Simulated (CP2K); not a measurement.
# One shape, several levels: CH4F2NSi (SMILES F[C](F)N[SiH3])

Wanted: a comparison of 3 runs (GFN2-xTB, PM6, IPEA1-xTB) of CH4F2NSi. 

The results are computed with CP2K 2026.2.

2 further runs of the same task are left out: 1 that didn't finish, 1 set aside as unsound or not needed.

### Step 1. Starting point

CH4F2NSi: 9 atoms, total charge 0, spin state doublet. As SMILES, `F[C](F)N[SiH3]`. Geometry: relaxed at GFN2-xTB. This is one conformer, not always the lowest.

Bond lengths: F1–C2 1.357 Å, C2–F3 1.349 Å, C2–N4 1.362 Å, N4–Si5 1.750 Å, N4–H6 1.007 Å, Si5–H7 1.460 Å, Si5–H8 1.459 Å, Si5–H9 1.462 Å. Some angles: F1–C2–F3 108.8°, F1–C2–N4 116.3°, F3–C2–N4 115.0°, C2–N4–Si5 124.9°, C2–N4–H6 112.5°, Si5–N4–H6 122.4°, N4–Si5–H7 107.0°, N4–Si5–H8 101.3°, N4–Si5–H9 109.8°, H7–Si5–H8 113.8°.

### Step 2. The energy at GFN2-xTB (run 1)

run.inp reads:

```
&GLOBAL
    PROJECT run
    RUN_TYPE ENERGY
    PRINT_LEVEL MEDIUM
&END GLOBAL

&FORCE_EVAL
    METHOD QUICKSTEP
    &DFT
        MULTIPLICITY 2
        LSD T
        &QS
            METHOD XTB
            EPS_DEFAULT 1.0E-10
            &XTB
                GFN_TYPE TBLITE
                &TBLITE
                    METHOD GFN2
                &END TBLITE
                CHECK_ATOMIC_CHARGES F
            &END XTB
        &END QS
        &POISSON
            PERIODIC NONE
            POISSON_SOLVER ANALYTIC
        &END POISSON
        ! self-consistent field
        &SCF
            SCF_GUESS ATOMIC
            EPS_SCF 1.0E-06
            MAX_SCF 150
            ADDED_MOS 4
            LEVEL_SHIFT 0.5
            &DIAGONALIZATION
                ALGORITHM STANDARD
            &END DIAGONALIZATION
            &MIXING
                METHOD DIRECT_P_MIXING
                ALPHA 0.4
            &END MIXING
            &SMEAR ON
                METHOD FERMI_DIRAC
                ELECTRONIC_TEMPERATURE [K] 300
            &END SMEAR
        &END SCF
        &PRINT
            &MOMENTS
                PERIODIC F
                REFERENCE COM
                MAX_MOMENT 1
            &END MOMENTS
            &MO ON
                ENERGIES T
                OCCUPATION_NUMBERS T
                NDIGITS 6
                &EACH
                    QS_SCF 0
                &END EACH
                ADD_LAST NUMERIC
            &END MO
            &HIRSHFELD OFF
            &END HIRSHFELD
        &END PRINT
    &END DFT
    ! structure
    &SUBSYS
        ! vacuum box
        &CELL
            ABC 12 10.9 11.1
            PERIODIC NONE
        &END CELL
        &COORD
            F     -2.065190    -0.657970     1.450360
            C     -1.361460     0.165990     0.633080
            F     -0.847590     1.173980     1.368110
            N     -0.481600    -0.433110    -0.216260
            Si     1.117170     0.172280    -0.592650
            H     -0.812590    -1.323950    -0.548640
            H      0.949790     1.530620    -1.102020
            H      1.554300    -0.785570    -1.602840
            H      1.947150     0.157740     0.610860
        &END COORD
        &TOPOLOGY
            &CENTER_COORDINATES
            &END CENTER_COORDINATES
        &END TOPOLOGY
    &END SUBSYS
&END FORCE_EVAL
```

Run with:

```bash
$ OMP_NUM_THREADS=1 cp2k.psmp -i run.inp -o run.out
```

The log of the run:

```text
CP2K| version string:                                       CP2K version 2026.2
[...]
 GLOBAL| Method name                                                        CP2K
[...]
 GLOBAL| Run type                                                         ENERGY
[...]
                             - Atoms:                                          9
[...]
                             - Spherical basis functions:                     29
[...]
 Number of electrons:                                                         16
[...]
  *** SCF run converged in    79 steps ***
[...]
  Fermi energy:                                                -0.31920373506451
[...]
 TB_DIPOLE| Moment [Debye]          2.34519161      -0.63051264      -2.84489275
 TB_DIPOLE| Derivative [a.u.]       0.00000000       0.00000000       0.00000000
[...]
 ENERGY| Total FORCE_EVAL ( QS ) energy [hartree]            -18.267497178877289
[...]
```

Wall time 0.42 s (1 thread of Arm Neoverse V2, shared host).

### Step 3. Energy and forces at PM6 (run 2)

molecule.xyz reads:

```xyz
9

F     -2.065190    -0.657970     1.450360
C     -1.361460     0.165990     0.633080
F     -0.847590     1.173980     1.368110
N     -0.481600    -0.433110    -0.216260
Si     1.117170     0.172280    -0.592650
H     -0.812590    -1.323950    -0.548640
H      0.949790     1.530620    -1.102020
H      1.554300    -0.785570    -1.602840
H      1.947150     0.157740     0.610860
```

job.inp reads:

```
&GLOBAL
   PROJECT_NAME job
   RUN_TYPE ENERGY_FORCE
   PRINT_LEVEL LOW
&END GLOBAL
&FORCE_EVAL
   METHOD QUICKSTEP
   &DFT
      CHARGE 0
      MULTIPLICITY 2
      SPIN_POLARIZED T
      &QS
         METHOD PM6
         EPS_DEFAULT 1.0E-10
         &SE
            &COULOMB
               CUTOFF [angstrom] 50
               RC_RANGE [angstrom] 0
            &END COULOMB
            &EXCHANGE
               CUTOFF [angstrom] 50
               RC_RANGE [angstrom] 0
            &END EXCHANGE
         &END SE
      &END QS
      &POISSON
         PERIODIC NONE
         POISSON_SOLVER ANALYTIC
      &END POISSON
      &SCF
         SCF_GUESS ATOMIC
         EPS_SCF 1.0E-06
         MAX_SCF 100
         ADDED_MOS 2
         &DIAGONALIZATION
            ALGORITHM STANDARD
         &END DIAGONALIZATION
         &MIXING
            METHOD DIRECT_P_MIXING
            ALPHA 0.4
         &END MIXING
      &END SCF
      &PRINT
         &MOMENTS
            PERIODIC F
            REFERENCE COM
            MAX_MOMENT 1
         &END MOMENTS
         &MO ON
            ENERGIES T
            OCCUPATION_NUMBERS T
            NDIGITS 6
            &EACH
               QS_SCF 0
            &END EACH
            ADD_LAST NUMERIC
         &END MO
         &HIRSHFELD OFF
         &END HIRSHFELD
      &END PRINT
   &END DFT
   &SUBSYS
      &CELL
         ABC [angstrom] 20 18.9 19.1
         PERIODIC NONE
      &END CELL
      &TOPOLOGY
         COORD_FILE_NAME molecule.xyz
         COORD_FILE_FORMAT XYZ
         &CENTER_COORDINATES
         &END CENTER_COORDINATES
      &END TOPOLOGY
   &END SUBSYS
   &PRINT
      &FORCES ON
      &END FORCES
   &END PRINT
&END FORCE_EVAL
```

Run with:

```bash
$ OMP_NUM_THREADS=1 cp2k.psmp job.inp > job.out
```

The log of the run:

```text
CP2K| version string:                                       CP2K version 2026.2
[...]
 GLOBAL| Method name                                                        CP2K
[...]
 GLOBAL| Run type                                                   ENERGY_FORCE
[...]
                             - Atoms:                                          9
[...]
                             - Spherical basis functions:                     29
[...]
 Number of electrons:                                                         16
[...]
     1 P_Mix/Diag. 0.40E+00    0.0     0.36066429       -44.4927205403 -4.45E+01
[...]
    18 DIIS/Diag.  0.44E-06    0.0     0.00000061       -50.3950097074 -3.60E-11
  *** SCF run converged in    18 steps ***
  Core-core repulsion energy [eV]:                           2266.02588339856538
  Core Hamiltonian energy [eV]:                             -2257.43046580456030
  Two-electron integral energy [eV]:                        -2759.82674239345442
  Electronic energy [eV]:                                   -3637.34383700128774
  Total energy [eV]:                                        -1371.31795360272190
  Atomic reference energy [eV]:                              1367.57088271191378
  Heat of formation [kcal/mol]:                               -86.40951435320569
[...]
 SE_DIPOLE| Moment [Debye]         -1.55936395       1.24056645       1.66419431
 SE_DIPOLE| Derivative [a.u.]       0.00000000       0.00000000       0.00000000
 ENERGY| Total FORCE_EVAL ( QS ) energy [hartree]            -50.395009707397833
 FORCES| Atomic forces [hartree/bohr]
 FORCES|   Atom     x               y               z               |f|
 FORCES|      1  1.01168568E-02  2.26369963E-02 -1.13395980E-02   2.72648286E-02
 FORCES|      2 -1.45580905E-02  1.17899280E-02  4.49908072E-02   4.87351324E-02
 FORCES|      3 -1.77274914E-02 -1.66025386E-02 -5.82779280E-03   2.49774180E-02
 FORCES|      4 -1.20559057E-03 -1.16688315E-02 -5.41397289E-03   1.29199915E-02
 FORCES|      5  1.08700283E-02  5.98718454E-03 -6.03931045E-03   1.38013465E-02
 FORCES|      6 -2.44329096E-03 -1.48634055E-02 -1.03535642E-02   1.82780410E-02
 FORCES|      7  4.08149068E-03  3.93571041E-03 -2.68900935E-03   6.27528118E-03
 FORCES|      8  6.56499503E-03 -1.23152101E-03 -4.13404529E-03   7.85532521E-03
 FORCES|      9  4.30109250E-03  1.64773572E-05  8.06485733E-04   4.37608128E-03
 FORCES| Sum     2.91433544E-16 -4.12864187E-16 -4.02455846E-16
 FORCES| Total atomic force                                       6.46034872E-16
[...]
```

It took 0.24 s on 1 thread of Arm Neoverse V2, shared host.

### Step 4. Energy and forces at IPEA1-xTB (run 3)

gas.inp reads:

```
&GLOBAL
 PROJECT gas
 RUN_TYPE ENERGY_FORCE
 PRINT_LEVEL MEDIUM
&END GLOBAL
&FORCE_EVAL
 METHOD QS
 &DFT
  MULTIPLICITY 2
  LSD T
  # Quickstep
  &QS
   METHOD XTB
   EPS_DEFAULT 1.0E-10
   &XTB
    GFN_TYPE TBLITE
    &TBLITE
     METHOD IPEA1
    &END TBLITE
    CHECK_ATOMIC_CHARGES F
   &END XTB
  &END QS
  &POISSON
   PERIODIC NONE
   POISSON_SOLVER ANALYTIC
  &END POISSON
  # self-consistent field
  &SCF
   SCF_GUESS ATOMIC
   EPS_SCF 1.0E-07
   MAX_SCF 150
   ADDED_MOS 8
   &DIAGONALIZATION
    ALGORITHM STANDARD
   &END DIAGONALIZATION
   &MIXING
    METHOD DIRECT_P_MIXING
    ALPHA 0.4
   &END MIXING
   &SMEAR ON
    METHOD FERMI_DIRAC
    ELECTRONIC_TEMPERATURE [K] 300
   &END SMEAR
  &END SCF
  # extra output
  &PRINT
   &MOMENTS
    PERIODIC F
    REFERENCE COM
    MAX_MOMENT 1
   &END MOMENTS
   &MO ON
    ENERGIES T
    OCCUPATION_NUMBERS T
    NDIGITS 6
    &EACH
     QS_SCF 0
    &END EACH
    ADD_LAST NUMERIC
   &END MO
   &HIRSHFELD OFF
   &END HIRSHFELD
  &END PRINT
 &END DFT
 # atoms, cell and kinds
 &SUBSYS
  # box in angstrom
  &CELL
   ABC 20 18.9 19.1
   PERIODIC NONE
  &END CELL
  &COORD
   F     -2.065190    -0.657970     1.450360
   C     -1.361460     0.165990     0.633080
   F     -0.847590     1.173980     1.368110
   N     -0.481600    -0.433110    -0.216260
   Si     1.117170     0.172280    -0.592650
   H     -0.812590    -1.323950    -0.548640
   H      0.949790     1.530620    -1.102020
   H      1.554300    -0.785570    -1.602840
   H      1.947150     0.157740     0.610860
  &END COORD
  &TOPOLOGY
   &CENTER_COORDINATES
   &END CENTER_COORDINATES
  &END TOPOLOGY
 &END SUBSYS
 # extra output
 &PRINT
  &FORCES ON
  &END FORCES
 &END PRINT
&END FORCE_EVAL
```

Run with:

```bash
$ OMP_NUM_THREADS=1 cp2k.psmp -i gas.inp -o gas.out
```

The log of the run:

```text
CP2K| version string:                                       CP2K version 2026.2
[...]
 GLOBAL| Method name                                                        CP2K
[...]
 GLOBAL| Run type                                                   ENERGY_FORCE
[...]
                             - Atoms:                                          9
[...]
                             - Spherical basis functions:                     37
[...]
 Number of electrons:                                                         16
[...]
  *** SCF run converged in    22 steps ***
[...]
  Fermi energy:                                                -0.33495996978077
[...]
 TB_DIPOLE| Moment [Debye]          0.65299894      -0.89137410      -1.85007139
 TB_DIPOLE| Derivative [a.u.]       0.00000000       0.00000000       0.00000000
[...]
 ENERGY| Total FORCE_EVAL ( QS ) energy [hartree]            -21.168968153935772
 FORCES| Atomic forces [hartree/bohr]
 FORCES|   Atom     x               y               z               |f|
 FORCES|      1  7.06242216E-03  8.54905952E-03 -1.12313671E-02   1.57831503E-02
 FORCES|      2 -1.75591351E-02 -1.49975708E-03  2.48522618E-02   3.04664966E-02
 FORCES|      3  1.99114691E-03 -7.42477382E-03 -1.12030985E-02   1.35868078E-02
 FORCES|      4  2.10526499E-02  5.50476761E-03 -2.63576978E-03   2.19194849E-02
 FORCES|      5  7.50093942E-04  2.58449900E-03  2.49206090E-03   3.66778455E-03
 FORCES|      6 -9.19134241E-03 -6.70293750E-03 -1.82860278E-03   1.15218894E-02
 FORCES|      7  3.40026654E-03 -1.26658513E-02  4.38105861E-03   1.38267595E-02
 FORCES|      8 -1.10565009E-03  1.02002077E-02  8.00864511E-03   1.30155713E-02
 FORCES|      9 -6.40045186E-03  1.45478588E-03 -1.28351883E-02   1.44161106E-02
 FORCES| Sum    -1.07552856E-16 -1.60245081E-16 -8.15320034E-17
 FORCES| Total atomic force                                       2.09507924E-16
[...]
```

Run time: 0.26 s. Hardware: 1 thread of Arm Neoverse V2, shared host.

### Step 5. The series

```
run      level      task  iteration cap  energy (Eh)  dipole moment (D)  HOMO energy (eV)  LUMO energy (eV)  wall time
  1   GFN2-xTB    energy            150   -18.267497               3.74             -8.96             -8.42     0.42 s
  2        PM6  gradient            100   -50.395010               2.60             -9.41             -0.73     0.24 s
  3  IPEA1-xTB  gradient            150   -21.168968               2.15             -9.36             -8.87     0.26 s
```

### Step 6. Summary of results

| quantity | value |
| --- | --- |
| run 3: total energy | -21.16897 Eh |
| run 3: dipole moment (from atomic charges alone) | 2.15 D |
| run 3: HOMO energy (highest over α and β) | -9.36 eV |
| run 3: LUMO energy (lowest over α and β) | -8.87 eV |
| run 3: largest force on an atom | 1.567 eV/Å |

What this shows: The dipole moment (its size) runs from 2.15 D (IPEA1-xTB) to 3.74 D (GFN2-xTB). Some of these are taken from atomic charges alone. Force-field and semi-empirical energies have zeros of their own, so their totals don't compare. All runs together took 0.92 s, the longest 0.42 s.
